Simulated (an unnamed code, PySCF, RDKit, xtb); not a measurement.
# Solving CH4Cl2SiTe, step by step, part 2 of 2

Only the formula CH4Cl2SiTe is given. Aim: find the structure of lowest free energy at 298.15 K, then its properties.

xtb, the unnamed code and PySCF; isolated molecules. Earlier steps stand in the parts before.

### 11 c546a at CCSD(T)/def2-SVP

The input, input.yaml:

```yaml
crystal:
  periodic: [false, false, false]
  atoms:
    - symbol: C
      position_ang: [-3.694748, 0.990213, -0.932825]
    - symbol: Cl
      position_ang: [-0.600350, -1.206942, -1.483918]
    - symbol: Cl
      position_ang: [-1.175446, -0.282844, 1.664235]
    - symbol: Si
      position_ang: [-1.835107, -1.547909, 0.152842]
    - symbol: Te
      position_ang: [-4.211560, -1.075358, -0.420092]
    - symbol: H
      position_ang: [-4.623179, 1.482414, -1.247164]
    - symbol: H
      position_ang: [-3.279088, 1.476627, -0.042879]
    - symbol: H
      position_ang: [-2.966758, 0.974197, -1.752061]
    - symbol: H
      position_ang: [-1.666568, -2.951665, 0.595698]
basis:
  gaussian: {orbitals: def2-SVP}
correlation: {method: ccsd_t, frozen_orbitals: {Te: 4, C: 1, Cl: 5, H: 0, Si: 5}}
total_charge: 0
```

Run with:

```bash
$ dft run input.yaml --threads 2 --pin off --max-ram 4350MiB --events-out events.jsonl --progress --plain --runs-dir runs
```

Output (excerpt; [...] marks lines left out):

```text
Warning: RAYON_NUM_THREADS=2 ignored (pool sized by the plan → 2); use --threads N
Functional definition: HF
  name "HF"
[...]
1177 factors; integrals over basis functions are off by at most 1.2e-3 eV
[...]
mean field -41220.56034534 eV, -1514.8276523921 hartree, gradient 1.7e-6 eV, S^2 0.000000; 0 other end points of the search recorded, 0 dependent functions left out
20 core orbitals not correlated: weight in the atoms' cores, before any rotation towards them, 1.000 or more for the frozen orbitals, at most 0.000 for the correlated occupied ones
reference -41220.56034534 eV, -1514.8276523921 hartree; 21, 21 occupied and 73, 73 virtual orbitals, 1177 factors
second order -16.95767495 eV of doubles, -0.00000000 eV of singles
cycle   1  -17.98326971 eV  change    -1.0e0 eV  update   9.5e-2
[...]
cycle   8  -18.49686728 eV  change   -2.4e-5 eV  update   4.3e-5
perturbative correction -0.51370530 eV, -0.0188783217 hartree
Total energy: -41239.57091793 eV, -1515.5262780487 hartree
```

Run time: 16 s. Hardware: 2 threads of Intel Xeon Platinum 8259CL at 2.50GHz (Skylake/Cascade Lake), shared host; peak memory 0.57 GiB.

### 12 Free energies and the winner

Energies in kcal/mol from c058a; G adds the thermal terms to the CCSD(T)/def2-SVP + MP2/def2-TZVPP - MP2/def2-SVP energy. The columns left of the relaxed level are at the tight-binding geometries.

```csv
label,SMILES,spin,GFN2-xTB,HF/STO-3G,r2SCAN-D4/def2-SVP,B3LYP-D3(BJ)/def2-SVP,HF/def2-SVP,MP2/def2-SVP,CCSD(T)/def2-SVP + MP2/def2-TZVPP - MP2/def2-SVP,G,share at equilibrium,T1
c058a,C[Si](Cl)(Cl)[TeH],singlet,0.0,0.0,0.0,0.0,0.0,0.0,0.0,0.0,100.0 %,0.009
c546b,C[Te][SiH](Cl)Cl,singlet,0.7,9.3,13.6,12.2,13.1,13.2,11.5,12.2,< 0.1 %,0.009
c546a,C[Te][SiH](Cl)Cl,singlet,2.1,7.7,13.3,11.7,13.0,12.7,11.3,12.5,< 0.1 %,0.009
```

Lowest found: c058a, `C[Si](Cl)(Cl)[TeH]`, a singlet of point group C1. Bond lengths: C1–Si4 1.864 Å, Cl2–Si4 2.078 Å, Cl3–Si4 2.078 Å, Si4–Te5 2.511 Å, C1–H6 1.100 Å, C1–H7 1.101 Å, C1–H8 1.101 Å, Te5–H9 1.673 Å. Some angles: C1–Si4–Cl2 109.5°, C1–Si4–Cl3 108.0°, C1–Si4–Te5 114.0°, Cl2–Si4–Cl3 108.8°, Cl2–Si4–Te5 104.9°, Cl3–Si4–Te5 111.5°, Si4–C1–H6 110.0°, Si4–C1–H7 109.8°, Si4–C1–H8 110.0°, Si4–Te5–H9 90.7°.

```xyz
9

C    -1.2587    0.2797   -2.4536
Cl    1.2005    0.2243   -0.3729
Cl   -0.8170   -2.4433   -0.8478
Si   -0.7491   -0.3677   -0.7820
Te   -2.1105    0.5383    1.1239
H    -1.1861    1.3775   -2.4696
H    -0.6027   -0.1401   -3.2324
H    -2.2979   -0.0127   -2.6700
H    -3.4953   -0.1561    0.4913
```

### 13 Density, orbitals and dipole (PBE0/def2-SVPD)

The input, input.yaml:

```yaml
crystal:
  periodic: [false, false, false]
  atoms:
    - {symbol: C, position_ang: [-1.258679, 0.279730, -2.453559]}
    - {symbol: Cl, position_ang: [1.200519, 0.224337, -0.372931]}
    - {symbol: Cl, position_ang: [-0.817013, -2.443298, -0.847754]}
    - {symbol: Si, position_ang: [-0.749107, -0.367740, -0.781953]}
    - {symbol: Te, position_ang: [-2.110537, 0.538289, 1.123940]}
    - {symbol: H, position_ang: [-1.186124, 1.377488, -2.469632]}
    - {symbol: H, position_ang: [-0.602714, -0.140060, -3.232418]}
    - {symbol: H, position_ang: [-2.297905, -0.012706, -2.669950]}
    - {symbol: H, position_ang: [-3.495307, -0.156104, 0.491272]}
basis:
  gaussian: {orbitals: def2-SVPD}
output: {forces: true, orbitals: {seedname: orbitals}}
hamiltonian: {xc: {name: PBE0}}
```

Run with:

```bash
$ dft run input.yaml --threads 2 --pin off --max-ram 4350MiB --events-out events.jsonl --progress --plain --runs-dir runs
```

Output (excerpt; [...] marks lines left out):

```text
Warning: RAYON_NUM_THREADS=2 ignored (pool sized by the plan → 2); use --threads N
Functional definition: PBE0
  name "PBE0"
[...]
1682 factors; integrals over basis functions are off by at most 1.1e-3 eV
[...]
mean field -41298.97271825 eV, -1517.7092539465 hartree, gradient 2.7e-5 eV, S^2 0.000000; 0 other end points of the search recorded, 0 dependent functions left out
[...]
reference -41298.97276963 eV, -1517.7092558346 hartree; 41, 41 occupied and 124, 124 virtual orbitals, 1682 factors
Total energy: -41298.97276963 eV, -1517.7092558346 hartree
Atom 0 at    -1.258679     0.279730    -2.453559 Å, force     0.042786    -0.044133     0.038793 eV/Å
Atom 1 at     1.200519     0.224337    -0.372931 Å, force    -0.037357    -0.052615     0.014499 eV/Å
Atom 2 at    -0.817013    -2.443298    -0.847754 Å, force     0.044045     0.027436     0.031198 eV/Å
Atom 3 at    -0.749107    -0.367740    -0.781953 Å, force    -0.191624     0.154122    -0.044366 eV/Å
Atom 4 at    -2.110537     0.538289     1.123940 Å, force     0.020193    -0.112329    -0.124009 eV/Å
Atom 5 at    -1.186124     1.377488    -2.469632 Å, force     0.001274    -0.045810     0.011578 eV/Å
Atom 6 at    -0.602714    -0.140060    -3.232418 Å, force    -0.032788     0.023295     0.027146 eV/Å
Atom 7 at    -2.297905    -0.012706    -2.669950 Å, force     0.046958     0.007877     0.019907 eV/Å
Atom 8 at    -3.495307    -0.156104     0.491272 Å, force     0.106513     0.042157     0.025253 eV/Å
Dipole moment:    -0.297403     0.216219    -0.237286 e Å
```

It took 10 s on 2 threads of Intel Xeon Platinum 8259CL at 2.50GHz (Skylake/Cascade Lake), shared host; peak memory 0.53 GiB.

### 14 Frequencies after a tight-binding relaxation (GFN2-xTB)

The input, start.xyz:

```xyz
9
c058a
C     -1.258679     0.279730    -2.453559
Cl     1.200519     0.224337    -0.372931
Cl    -0.817013    -2.443298    -0.847754
Si    -0.749107    -0.367740    -0.781953
Te    -2.110537     0.538289     1.123940
H     -1.186124     1.377488    -2.469632
H     -0.602714    -0.140060    -3.232418
H     -2.297905    -0.012706    -2.669950
H     -3.495307    -0.156104     0.491272
```

Run with:

```bash
$ xtb start.xyz --gfn 2 --ohess tight
```

Output (excerpt; [...] marks lines left out):

```text
* xtb version 6.7.1
[...]
          :  # basis functions                  48          :
[...]
          :  # electrons                        32          :
[...]
          :  Hamiltonian                  GFN2-xTB          :
[...]
          :  net charge                          0          :
          :  unpaired electrons                  0          :
[...]
   *** convergence criteria satisfied after 19 iterations ***
[...]
   *** GEOMETRY OPTIMIZATION CONVERGED AFTER 8 ITERATIONS ***
[...]
   *** convergence criteria satisfied after 3 iterations ***
[...]
         ::                     SUMMARY                     ::
         :::::::::::::::::::::::::::::::::::::::::::::::::::::
         :: total energy             -18.192664329231 Eh    ::
         :: gradient norm              0.000707968708 Eh/a0 ::
         :: HOMO-LUMO gap              4.216962097079 eV    ::
         ::.................................................::
         :: SCC energy               -18.280076601485 Eh    ::
         :: -> isotropic ES            0.026794054190 Eh    ::
         :: -> anisotropic ES         -0.002370013704 Eh    ::
         :: -> anisotropic XC         -0.000436092005 Eh    ::
         :: -> dispersion             -0.009051696129 Eh    ::
         :: repulsion energy           0.087412272253 Eh    ::
         :: add. restraining           0.000000000000 Eh    ::
         :: total charge               0.000000000000 e     ::
         :::::::::::::::::::::::::::::::::::::::::::::::::::::
[...]
        16        2.0000           -0.3715395             -10.1101 (HOMO)
        17                         -0.2165693              -5.8932 (LUMO)
[...]
molecular dipole:
                 x           y           z       tot (Debye)
 q only:       -1.033       0.591      -0.105
   full:       -0.253       0.298      -0.523       1.660
molecular quadrupole (traceless):
[...]
          | TOTAL ENERGY              -18.192664329341 Eh   |
          | TOTAL ENTHALPY            -18.136061023238 Eh   |
          | TOTAL FREE ENERGY         -18.182652555071 Eh   |
          | GRADIENT NORM               0.000708136829 Eh/α |
[...]
```

### 15 Electronic excitations (TD-CAM-B3LYP/def2-SVPD)

An in-house driver calls PySCF's response routines at TD-CAM-B3LYP/def2-SVPD; it has no typed input.

Output:

```text
coarse grid: 42144 points
cycle   1  E = -1516.3300748251  dE = -2.611e+01  |g| = 2.768e+00  |ddm| = 1.105e+01
cycle   2  E = -1512.6284505458  dE =  3.702e+00  |g| = 3.147e+00  |ddm| = 2.263e+01
cycle   3  E = -1517.5402152849  dE = -4.912e+00  |g| = 1.193e+00  |ddm| = 2.079e+01
cycle   4  E = -1518.1313828765  dE = -5.912e-01  |g| = 3.021e-01  |ddm| = 2.114e+00
cycle   5  E = -1518.1589295896  dE = -2.755e-02  |g| = 1.356e-01  |ddm| = 7.435e-01
cycle   6  E = -1518.1639177712  dE = -4.988e-03  |g| = 3.157e-02  |ddm| = 2.343e-01
cycle   7  E = -1518.1642103332  dE = -2.926e-04  |g| = 6.118e-03  |ddm| = 5.607e-02
cycle   8  E = -1518.1642291010  dE = -1.877e-05  |g| = 2.273e-03  |ddm| = 2.123e-02
cycle   9  E = -1518.1642310065  dE = -1.906e-06  |g| = 7.821e-04  |ddm| = 5.521e-03
final grid: 82160 points
cycle  10  E = -1518.1642205020  dE = -1.031e-07  |g| = 7.640e-04  |ddm| = 3.294e-03
cycle  11  E = -1518.1642204875  dE =  1.448e-08  |g| = 8.088e-04  |ddm| = 2.562e-03
cycle  12  E = -1518.1642206911  dE = -2.036e-07  |g| = 4.580e-05  |ddm| = 1.364e-03
cycle  13  E = -1518.1642206921  dE = -9.372e-10  |g| = 1.702e-05  |ddm| = 9.783e-05
converged SCF energy = -1518.1642206921

Static polarisability (au): isotropic 107.908, principal 97.743 102.394 123.588

Singlet excitations
state   eV       nm        f      main configurations
  1   4.1414    299.4   0.00161   H->L 0.91
  2   5.0081    247.6   0.02124   H->L+1 0.87
  3   5.9929    206.9   0.01133   H->L+3 0.62, H->L+4 0.21
  4   6.2030    199.9   0.00626   H-1->L 0.43, H->L+6 0.25, H->L+2 0.20
  5   6.6402    186.7   0.08107   H->L+2 0.35, H-1->L+1 0.27, H-1->L 0.20
  6   6.8229    181.7   0.00201   H->L+4 0.70, H->L+3 0.23
  7   6.8546    180.9   0.16259   H-1->L+1 0.35, H->L+2 0.19, H->L+5 0.19
  8   6.8975    179.8   0.14949   H->L+7 0.52, H-1->L+1 0.14

Triplet excitations (Tamm-Dancoff, eV): 3.7213 4.5065 5.3227
```

The roots found:

```csv
excited state,energy (eV),strength
1,4.141,0.0016
2,5.008,0.0212
3,5.993,0.0113
4,6.203,0.0063
5,6.640,0.0811
6,6.823,0.0020
7,6.855,0.1626
8,6.897,0.1495
```

### 16 The cation at the same geometry (PBE0/def2-SVPD)

Edit input.yaml of step 13 so:

```diff
@@ -13,4 +13,9 @@
 basis:
-  gaussian: {orbitals: def2-SVPD}
-output: {forces: true, orbitals: {seedname: orbitals}}
-hamiltonian: {xc: {name: PBE0}}
+  gaussian:
+    orbitals: def2-SVPD
+hamiltonian:
+  xc: {name: PBE0}
+total_charge: 1
+magnetization:
+  spin_polarized: true
+  initial_magnetization: 1
```

Run with:

```bash
$ dft run input.yaml --threads 2 --pin off --max-ram 4350MiB --events-out events.jsonl --progress --plain --runs-dir runs
```

Output:

```text
Warning: RAYON_NUM_THREADS=2 ignored (pool sized by the plan → 2); use --threads N
[... 2 set-up lines as earlier in the session ...]
  parameter a = 0.25
  parameter kappa = 0.804
  parameter beta = 0.06672455060314922
  exchange = (1 - a)*pbe_x(kappa = kappa, mu = beta*pi^2/3) + a*exact_x
  correlation = pbe_c(beta = beta)
1682 factors; integrals over basis functions are off by at most 1.1e-3 eV
mean field evaluation 1: about -41281.6984 eV, gradient 4.0e1 eV
mean field evaluation 2: about -41264.1389 eV, gradient 5.8e1 eV
mean field evaluation 4: about -41290.0671 eV, gradient 4.1e0 eV
mean field evaluation 8: about -41290.1869 eV, gradient 5.2e-1 eV
mean field evaluation 16: about -41290.1886 eV, gradient 1.3e-3 eV
mean field -41290.18859615 eV, -1517.3864434134 hartree, gradient 2.4e-5 eV, S^2 0.754007; 2 other end points of the search recorded, 0 dependent functions left out
reference -41290.18864265 eV, -1517.3864451223 hartree; 41, 40 occupied and 124, 125 virtual orbitals, 1682 factors
Total energy: -41290.18864265 eV, -1517.3864451223 hartree
```

Wall time 19 s (2 threads of Intel Xeon Platinum 8259CL at 2.50GHz (Skylake/Cascade Lake), shared host); peak memory 0.75 GiB.

Difference from the parent: 8.78 eV.

### 17 The anion at the same geometry (PBE0/def2-SVPD)

Edit input.yaml of step 16 so:

```diff
@@ -16,4 +16,6 @@
 hamiltonian:
-  xc: {name: PBE0}
-total_charge: 1
+  xc: pbe0
+total_charge: -1
+scf:
+  lower_state_search: "off"
 magnetization:
```

Run with:

```bash
$ dft run input.yaml --threads 2 --pin off --max-ram 4350MiB --events-out events.jsonl --progress --plain --runs-dir runs
```

Output (excerpt; [...] marks lines left out):

```text
Warning: RAYON_NUM_THREADS=2 ignored (pool sized by the plan → 2); use --threads N
[... 2 set-up lines as earlier in the session ...]
[...]
1682 factors; integrals over basis functions are off by at most 1.1e-3 eV
[...]
mean field -41298.70016972 eV, -1517.6992379729 hartree, gradient 8.4e-6 eV, S^2 0.753050; 0 other end points of the search recorded, 0 dependent functions left out
reference -41298.70021647 eV, -1517.6992396908 hartree; 42, 41 occupied and 123, 124 virtual orbitals, 1682 factors
Total energy: -41298.70021647 eV, -1517.6992396908 hartree
Checks for a lower state left out: stability, starts, cluster_reference, orbital_swaps, neighbouring_geometries, increment
```

Run time: 17 s. Hardware: 2 threads of Intel Xeon Platinum 8259CL at 2.50GHz (Skylake/Cascade Lake), shared host; peak memory 0.57 GiB.

Parent less the species with the added electron: -0.27 eV. The extra electron isn't bound at this geometry, so the number measures the basis, not the molecule.

### 18 The triplet at the same geometry (PBE0/def2-SVPD)

Edit input.yaml of step 17 so:

```diff
@@ -17,7 +17,4 @@
   xc: pbe0
-total_charge: -1
-scf:
-  lower_state_search: "off"
 magnetization:
   spin_polarized: true
-  initial_magnetization: 1
+  initial_magnetization: 2
```

Run with:

```bash
$ dft run input.yaml --threads 2 --pin off --max-ram 4350MiB --events-out events.jsonl --progress --plain --runs-dir runs
```

Output (excerpt; [...] marks lines left out):

```text
Warning: RAYON_NUM_THREADS=2 ignored (pool sized by the plan → 2); use --threads N
[... 7 set-up lines as earlier in the session ...]
1682 factors; integrals over basis functions are off by at most 1.1e-3 eV
mean field evaluation 1: about -41289.9172 eV, gradient 3.1e1 eV
mean field evaluation 2: about -41277.0307 eV, gradient 4.8e1 eV
mean field evaluation 4: about -41295.0234 eV, gradient 3.7e0 eV
mean field evaluation 8: about -41295.1502 eV, gradient 5.7e-1 eV
mean field evaluation 16: about -41295.1583 eV, gradient 1.1e-2 eV
mean field evaluation 32: about -41294.6487 eV, gradient 3.5e0 eV
mean field -41295.15830962 eV, -1517.5690770148 hartree, gradient 4.7e-5 eV, S^2 2.004984; 4 other end points of the search recorded, 0 dependent functions left out
reference -41295.15836243 eV, -1517.5690789556 hartree; 42, 40 occupied and 123, 125 virtual orbitals, 1682 factors
Total energy: -41295.15836243 eV, -1517.5690789556 hartree
```

Wall time 24 s (2 threads of Intel Xeon Platinum 8259CL at 2.50GHz (Skylake/Cascade Lake), shared host); peak memory 0.75 GiB.

It lies 3.81 eV above the singlet.

### 19 Summary of results

What follows sums up all 2 parts.

| quantity | value |
| --- | --- |
| lowest structure found | C[Si](Cl)(Cl)[TeH], singlet, C1 |
| next finalist | C[Te][SiH](Cl)Cl, singlet, 12.2 kcal/mol higher in G |
| share at equilibrium, among the finalists | 100.0 % |
| funnel | 98 starts, 84 minima at GFN2-xTB, 19 screening runs, 3 relaxed, 3 ranked |
| harmonic wavenumbers, lowest and highest (B3LYP-D3(BJ)/def2-SVP) | 100 and 3146 cm⁻¹ |
| rotational constants, same geometry | 0.05506, 0.02491, 0.02158 cm⁻¹ |
| dipole moment (PBE0/def2-SVPD) | 2.10 D |
| HOMO energy (PBE0/def2-SVPD) | -6.81 eV |
| LUMO energy (PBE0/def2-SVPD) | -1.20 eV |
| HOMO–LUMO gap (PBE0/def2-SVPD) | 5.61 eV |
| lowest excitation (TD-CAM-B3LYP/def2-SVPD) | 4.14 eV (f = 0.002) |
| strongest of the states computed, same level | 6.85 eV (f = 0.163) |
| lowest triplet excitation, same level, Tamm-Dancoff | 3.72 eV |
| vertical ionisation energy | 8.78 eV |
| vertical electron affinity | -0.27 eV (unbound: the value depends on the basis) |
| vertical triplet less singlet | +3.81 eV |

The lowest structure found is `C[Si](Cl)(Cl)[TeH]`. Among the finalists first place is clear (12.2 kcal/mol); structures outside the list aren't covered. GFN2-xTB, HF/STO-3G, r2SCAN-D4/def2-SVP, B3LYP-D3(BJ)/def2-SVP, HF/def2-SVP and MP2/def2-SVP already put its bonding pattern lowest among the structures in one piece. Spin-orbit coupling, which matters for elements this heavy, is left out. 2 minima inside the window were never screened. Lowest found is not proven lowest: the search is finite, and each finalist counts with one conformer. Patterns outside the rules of the enumeration were met only by chance. The lowest isomer need not be the one that is made and kept in a bottle, which depends on barriers.
